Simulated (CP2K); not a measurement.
**C3H9BrSn (SMILES [CH3][Sn]([CH3])([CH3])[Br]) at GFN1-xTB**

What is the energy change on altering one bond length of C3H9BrSn at GFN1-xTB? 

The results are computed with CP2K 2026.2.

4 further runs of the same task are left out: 2 that didn't finish, 2 set aside as unsound or not needed.

## (1) Starting point

The species is C3H9BrSn (14 atoms), meant as a singlet with charge 0. SMILES: `[CH3][Sn]([CH3])([CH3])[Br]`. The shape comes from GFN2-xTB, which is rough for such elements, and wasn't checked as a minimum.

Bond lengths: C1–Sn2 2.205 Å, Sn2–C3 2.205 Å, Sn2–C4 2.205 Å, Sn2–Br5 2.509 Å, C1–H6 1.083 Å, C1–H7 1.084 Å, C1–H8 1.085 Å, C3–H9 1.085 Å, C3–H10 1.083 Å, C3–H11 1.084 Å, C4–H12 1.083 Å, C4–H13 1.084 Å, C4–H14 1.084 Å. Some angles: C1–Sn2–C3 113.9°, C1–Sn2–C4 114.1°, C1–Sn2–Br5 104.3°, C3–Sn2–C4 114.3°, C3–Sn2–Br5 104.2°, C4–Sn2–Br5 104.3°, Sn2–C1–H6 109.9°, Sn2–C1–H7 109.8°, Sn2–C1–H8 109.6°, Sn2–C3–H9 109.6°.

## (2) Energy and gradient at GFN1-xTB

The input, run.inp:

```
&force_eval
  method Quickstep
  &dft
    &qs
      method XTB
      eps_default 1.0E-10
      &xtb
        gfn_type TBLITE
        &tblite
          method GFN1
        &end tblite
        check_atomic_charges F
      &end xtb
    &end qs
    &poisson
      periodic NONE
      poisson_solver ANALYTIC
    &end poisson
    &scf
      scf_guess ATOMIC
      eps_scf 1.0E-07
      max_scf 150
      added_mos 4
      &diagonalization
        algorithm STANDARD
      &end diagonalization
      &mixing
        method DIRECT_P_MIXING
        alpha 0.4
      &end mixing
      &smear ON
        method FERMI_DIRAC
        electronic_temperature [K] 300
      &end smear
    &end scf
    &print
      &moments
        periodic F
        reference COM
        max_moment 1
      &end moments
      &mo ON
        energies T
        occupation_numbers T
        ndigits 6
        &each
          qs_scf 0
        &end each
        add_last NUMERIC
      &end mo
      &hirshfeld OFF
      &end hirshfeld
    &end print
  &end dft
  &subsys
    &cell
      abc 14.9 14.4 14.7
      periodic NONE
    &end cell
    &coord
      UNIT bohr
      C     -3.5635699     1.8963402     0.3299273
      Sn     0.2878431     0.4631719    -0.3545126
      C      2.6275319     0.1986291     3.0836362
      C      0.4387566    -2.9085720    -2.7983064
      Br     2.3661828     3.8638285    -2.9213276
      H     -4.6292054     0.5343390     1.4254204
      H     -3.4722584     3.6675049     1.3562753
      H     -4.5074503     2.2107528    -1.4620622
      H      4.5571690    -0.2620294     2.5684024
      H      1.8906332    -1.2590300     4.3174573
      H      2.6105244     1.9936422     4.0714149
      H     -0.3910977    -4.5046724    -1.8235290
      H      2.3870076    -3.3375398    -3.2648798
      H     -0.6020856    -2.5563648    -4.5279350
    &end coord
    &topology
      &center_coordinates
      &end center_coordinates
    &end topology
  &end subsys
  &print
    &forces ON
    &end forces
  &end print
&end force_eval

&global
  project_name run
  run_type ENERGY_FORCE
  print_level MEDIUM
&end global
```

Launch:

```bash
$ OMP_NUM_THREADS=1 cp2k.psmp run.inp > run.out
```

The program printed (excerpt; [...] marks lines left out):

```text
CP2K| version string:                                       CP2K version 2026.2
[...]
 GLOBAL| Method name                                                        CP2K
[...]
 GLOBAL| Run type                                                   ENERGY_FORCE
[...]
                             - Atoms:                                         14
[...]
                             - Spherical basis functions:                     48
[...]
 Number of electrons:                                                         32
[...]
  *** SCF run converged in    15 steps ***
[...]
  Fermi energy:                                                -0.30323057438651
[...]
 TB_DIPOLE| Moment [Debye]         -0.54123324      -0.89457099       0.66748907
 TB_DIPOLE| Derivative [a.u.]       0.00000000       0.00000000       0.00000000
[...]
 ENERGY| Total FORCE_EVAL ( QS ) energy [hartree]            -17.583836569226378
 FORCES| Atomic forces [hartree/bohr]
 FORCES|   Atom     x               y               z               |f|
 FORCES|      1  1.72275542E-03 -1.72351497E-03 -6.68607413E-05   2.43779828E-03
 FORCES|      2  2.14204350E-03  3.61303570E-03 -2.48566957E-03   4.88066907E-03
 FORCES|      3 -1.71050445E-03 -8.42131327E-04 -1.72202396E-03   2.56911992E-03
 FORCES|      4 -6.35589662E-04  1.54082316E-03  2.17896837E-03   2.74335805E-03
 FORCES|      5 -7.38295665E-04 -1.18506327E-03  8.87488868E-04   1.65441589E-03
 FORCES|      6 -1.35306533E-04  5.32303393E-05  1.90213028E-05   1.46639479E-04
 FORCES|      7  6.46865563E-04 -7.49399730E-04 -6.99981139E-05   9.92438788E-04
 FORCES|      8  6.93509418E-04 -5.68821650E-04  4.48372855E-04   1.00277196E-03
 FORCES|      9 -9.85983763E-04 -1.21786797E-04 -2.99276167E-04   1.03757517E-03
 FORCES|     10  6.96013249E-05 -4.49520784E-05  1.40406722E-04   1.63030921E-04
 FORCES|     11 -6.36359317E-04 -3.45685859E-04 -6.21920553E-04   9.54587381E-04
 FORCES|     12 -1.05215351E-04 -4.80579772E-04  1.12696279E-05   4.92091650E-04
 FORCES|     13 -3.36629200E-04  4.46036572E-04  6.88130318E-04   8.86448632E-04
[...]
```

Wall time 0.51 s (1 thread of Arm Neoverse N1, shared host); peak memory 0.14 GiB.

## (3) The distorted shape at the same level

The input, qs.inp:

```
&GLOBAL
    PROJECT qs
    RUN_TYPE ENERGY_FORCE
    PRINT_LEVEL MEDIUM
&END GLOBAL
&FORCE_EVAL
    METHOD QS
    &DFT
        &QS
            METHOD XTB
            EPS_DEFAULT 1.0E-10
            &XTB
                GFN_TYPE TBLITE
                &TBLITE
                    METHOD GFN1
                &END TBLITE
                CHECK_ATOMIC_CHARGES F
            &END XTB
        &END QS
        &POISSON
            PERIODIC NONE
            POISSON_SOLVER ANALYTIC
        &END POISSON
        &SCF
            SCF_GUESS ATOMIC
            EPS_SCF 1.0E-07
            MAX_SCF 150
            ADDED_MOS 4
            &DIAGONALIZATION
                ALGORITHM STANDARD
            &END DIAGONALIZATION
            &MIXING
                METHOD DIRECT_P_MIXING
                ALPHA 0.4
            &END MIXING
            &SMEAR ON
                METHOD FERMI_DIRAC
                ELECTRONIC_TEMPERATURE [K] 300
            &END SMEAR
        &END SCF
        &PRINT
            &MOMENTS
                PERIODIC F
                REFERENCE COM
                MAX_MOMENT 1
            &END MOMENTS
            &MO ON
                ENERGIES T
                OCCUPATION_NUMBERS T
                NDIGITS 6
                &EACH
                    QS_SCF 0
                &END EACH
                ADD_LAST NUMERIC
            &END MO
            &HIRSHFELD OFF
            &END HIRSHFELD
        &END PRINT
    &END DFT
    &SUBSYS
        &CELL
            ABC 14.9 14.7 14.7
            PERIODIC NONE
        &END CELL
        &COORD
            UNIT bohr
            C     -3.5955252     1.2765062    -0.0292530
            Sn     0.2558878    -0.1566621    -0.7136929
            C      2.5955766    -0.4212048     2.7244559
            C      0.4068013    -3.5284059    -3.1574867
            Br     2.3342275     3.2439946    -3.2805079
            H     -4.6611607    -0.0854950     1.0662402
            H     -3.4722584     3.6675049     1.3562753
            H     -4.5394056     1.5909189    -1.8212424
            H      4.5252138    -0.8818634     2.2092221
            H      1.8586779    -1.8788640     3.9582770
            H      2.5785691     1.3738082     3.7122347
            H     -0.4230530    -5.1245064    -2.1827093
            H      2.3550523    -3.9573737    -3.6240601
            H     -0.6340409    -3.1761988    -4.8871152
        &END COORD
        &TOPOLOGY
            &CENTER_COORDINATES
            &END CENTER_COORDINATES
        &END TOPOLOGY
    &END SUBSYS
    &PRINT
        &FORCES ON
        &END FORCES
    &END PRINT
&END FORCE_EVAL
```

Launch:

```bash
$ OMP_NUM_THREADS=1 cp2k.psmp -i qs.inp > qs.out 2>&1
```

The program printed (excerpt; [...] marks lines left out):

```text
CP2K| version string:                                       CP2K version 2026.2
[...]
 GLOBAL| Method name                                                        CP2K
[...]
 GLOBAL| Run type                                                   ENERGY_FORCE
[...]
                             - Atoms:                                         14
[...]
                             - Spherical basis functions:                     48
[...]
 Number of electrons:                                                         32
[...]
  *** SCF run converged in    16 steps ***
[...]
  Fermi energy:                                                -0.30504888950242
[...]
 TB_DIPOLE| Moment [Debye]         -0.53134933      -1.00661067       0.60971658
 TB_DIPOLE| Derivative [a.u.]       0.00000000       0.00000000       0.00000000
[...]
 ENERGY| Total FORCE_EVAL ( QS ) energy [hartree]            -17.537611579074174
 FORCES| Atomic forces [hartree/bohr]
 FORCES|   Atom     x               y               z               |f|
 FORCES|      1  8.63083803E-03  6.41001531E-02  3.82873398E-02   7.51614355E-02
 FORCES|      2  2.36127792E-03  5.52224820E-03 -1.26617518E-03   6.13791969E-03
 FORCES|      3 -1.87730837E-03 -8.23648029E-04 -1.62360693E-03   2.61510654E-03
 FORCES|      4 -1.08716664E-03  1.17258745E-03  1.87590075E-03   2.46493332E-03
 FORCES|      5 -8.24196139E-04 -1.26154577E-03  8.66927262E-04   1.73849356E-03
 FORCES|      6  7.36506680E-05  5.79611536E-03  3.27888994E-03   6.65969196E-03
 FORCES|      7 -6.07082271E-03 -7.99680653E-02 -4.61867606E-02   9.25470864E-02
 FORCES|      8  9.05454941E-04  5.18308383E-03  3.88760619E-03   6.54199423E-03
 FORCES|      9 -1.07883393E-03 -1.21177564E-04 -4.30764707E-04   1.16795757E-03
 FORCES|     10  5.33573485E-05 -4.45124466E-05  1.03175528E-04   1.24392741E-04
 FORCES|     11 -6.69856164E-04 -3.44041369E-04 -6.73851460E-04   1.01051845E-03
 FORCES|     12 -9.81404780E-05 -3.77456761E-04  5.67368196E-05   3.94111947E-04
 FORCES|     13 -3.43851516E-04  7.09997458E-04  8.71618107E-04   1.17560554E-03
[...]
```

Run time: 0.5 s. Hardware: 1 thread of Arm Neoverse N1, shared host; peak memory 0.14 GiB.

## (4) Results

At GFN1-xTB:

| quantity | value |
| --- | --- |
| first shape: total energy | -17.58384 Eh |
| first shape: dipole moment (from atomic charges alone) | 1.24 D |
| first shape: HOMO energy | -11.41 eV |
| first shape: LUMO energy | -7.37 eV |
| first shape: HOMO–LUMO gap | 4.04 eV |
| first shape: largest force on an atom | 0.251 eV/Å |
| distorted shape: total energy | -17.53761 Eh |
| distorted shape: dipole moment (from atomic charges alone) | 1.29 D |
| distorted shape: HOMO energy | -11.41 eV |
| distorted shape: LUMO energy | -7.42 eV |
| distorted shape: HOMO–LUMO gap | 3.99 eV |
| distorted shape: largest force on an atom | 4.759 eV/Å |
| energy change with the C1–H7 bond stretched from 1.084 to 1.464 Å | 1.258 eV |

**Reading.** With the C1–H7 bond stretched from 1.084 to 1.464 Å the energy rises by 1.26 eV (121 kJ/mol). The first shape isn't relaxed at this level, so the change isn't measured from a minimum. The largest force (first shape) is 0.25 eV/Å: the shape isn't a stationary point for this species at this level. The dipole (first shape) comes from point charges on the atoms alone, without atomic dipoles, so it is partial. The dipole (distorted shape) comes from point charges on the atoms alone, without atomic dipoles, so it is partial.
